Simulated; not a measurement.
**CaSe: one candidate of a structure search**

The task: take a trial cell of CaSe to zero force and stress.

Computed with an electronic-structure code (DFT PBE, scalar-relativistic, plane waves, PAW, unless a step's input says otherwise).

1 further run of the same task is left out (it didn't finish).

## 1. The structure to begin with

The structure is trigonal, space group R-3m (No. 166). Conventional cell: a = 6.211 Å, b = 6.211 Å, c = 5.148 Å, α = 90.00°, β = 90.00°, γ = 120.00°. Around Ca (site symmetry -3m) lie 2 Se at 2.57 Å. Around Se (site symmetry -3m) lie 2 Ca at 2.57 Å.

Structure file:

```cif
data_structure
_symmetry_space_group_name_H-M 'R-3m:H'
_symmetry_Int_Tables_number 166
_cell_length_a 6.2113
_cell_length_b 6.2113
_cell_length_c 5.1483
_cell_angle_alpha 90.000
_cell_angle_beta 90.000
_cell_angle_gamma 120.000
_cell_volume 172.01
loop_
_atom_site_label
_atom_site_type_symbol
_atom_site_symmetry_multiplicity
_atom_site_Wyckoff_symbol
_atom_site_fract_x
_atom_site_fract_y
_atom_site_fract_z
_atom_site_occupancy
Ca1 Ca 3 b 0.00000 0.00000 0.50000 1
Se1 Se 3 a 0.00000 0.00000 0.00000 1
```

A structure generator made this guess: random cell by space group and Wyckoff sites (R-3m, No. 166). Its size is a rough estimate.

## 2. The guess as it stands, on a coarse mesh

input.yaml

```yaml
crystal:
  lattice:
    - [3.10565618, 1.79305143, 1.7160885]
    - [-3.10565618, 1.79305143, 1.7160885]
    - [0.0, -3.58610286, 1.7160885]
  atoms:
    - { symbol: Ca, position: [0.5, 0.5, 0.5] }
    - { symbol: Se, position: [0.0, 0.0, 0.0] }
basis:
  ecutwfc: 420
kpoints:
  mp_grid: { grid: [6, 6, 6] }
hamiltonian:
  xc: pbe
scf:
  occupations: { method: gaussian, width: 0.1 }
  lower_state_search: "off"
output:
  forces: true
  stress: true
  eigenvalues: true
```

The run is started by

```
$ dft run input.yaml --threads 1 --pin off --max-ram 2048MiB --backend cpu --events-out ev --progress --plain --runs-dir out
```

The log of the run (excerpt; [...] marks lines left out):

```text
Warning: RAYON_NUM_THREADS=1 ignored (pool sized by the plan → 1); use --threads N
[...]
Pseudopotentials: kind: paw
Pseudopotential: Ca, paw, valence charge 10, recommended cutoff 420 eV (normal), Ca.paw
Pseudopotential: Se, paw, valence charge 16, recommended cutoff 420 eV (normal), Se.paw
Functional definition: PBE
[...]
Crystal: 2 atoms, lattice volume = 57.337 Å³
Basis set: ecut = 420 eV, 1139 PW (Γ), exchange–correlation on 54×54×54 points (8 copies of the dense FFT grid, shifted against one another)
Bands: 17, of which v1, the nominal top of the filled ones, is band 13 counted from 1 (12 counted from 0)
Symmetry: 12 space group operations
Space group: R-3m (ITA 166), of the structure as read, at distance tolerance 3.9e-5 Å
[...]
SCF converged after 6 iterations
Free energy (F): -7288.656142 eV
[...]
E sigma→0 (E₀):  -7288.656142 eV
Fermi energy:    7.023178 eV
[...]
--- Forces (eV/Å), atoms counted from 1 ---
  atom   1  Ca     0.00000000     0.00000000     0.00000000
  atom   2  Se     0.00000000     0.00000000     0.00000000
[...]
--- Stress (GPa, compression-positive) ---
       -4.023348      -0.000000       0.000000
       -0.000000      -4.023348       0.000000
        0.000000       0.000000      21.077490
  P = ⅓ Tr σ = 4.3436 GPa (43.436 kbar)
--- Band table (eV; the first three rows and the last of 32) ---
  k-point 0: bands = ["-39.6492", "-39.6492", "-39.6145", "-39.6143", "-39.6143", "-34.0222", "-15.0573", "-15.0573", "-15.0337", "-5.5106", "5.9515", "6.3935", "6.3935", "7.5928", "8.9386", "8.9386", "11.0123"]
[...]
```

Wall time 3.2 s (1 thread of Arm Neoverse N1, shared host); peak memory 0.31 GiB.

The probe gives pressure 4.3 GPa, largest force 0.00 eV/Å, gap on this mesh 1.15 eV. A cheap, loose relaxation comes first.

(Continued in part 2 of 3.)
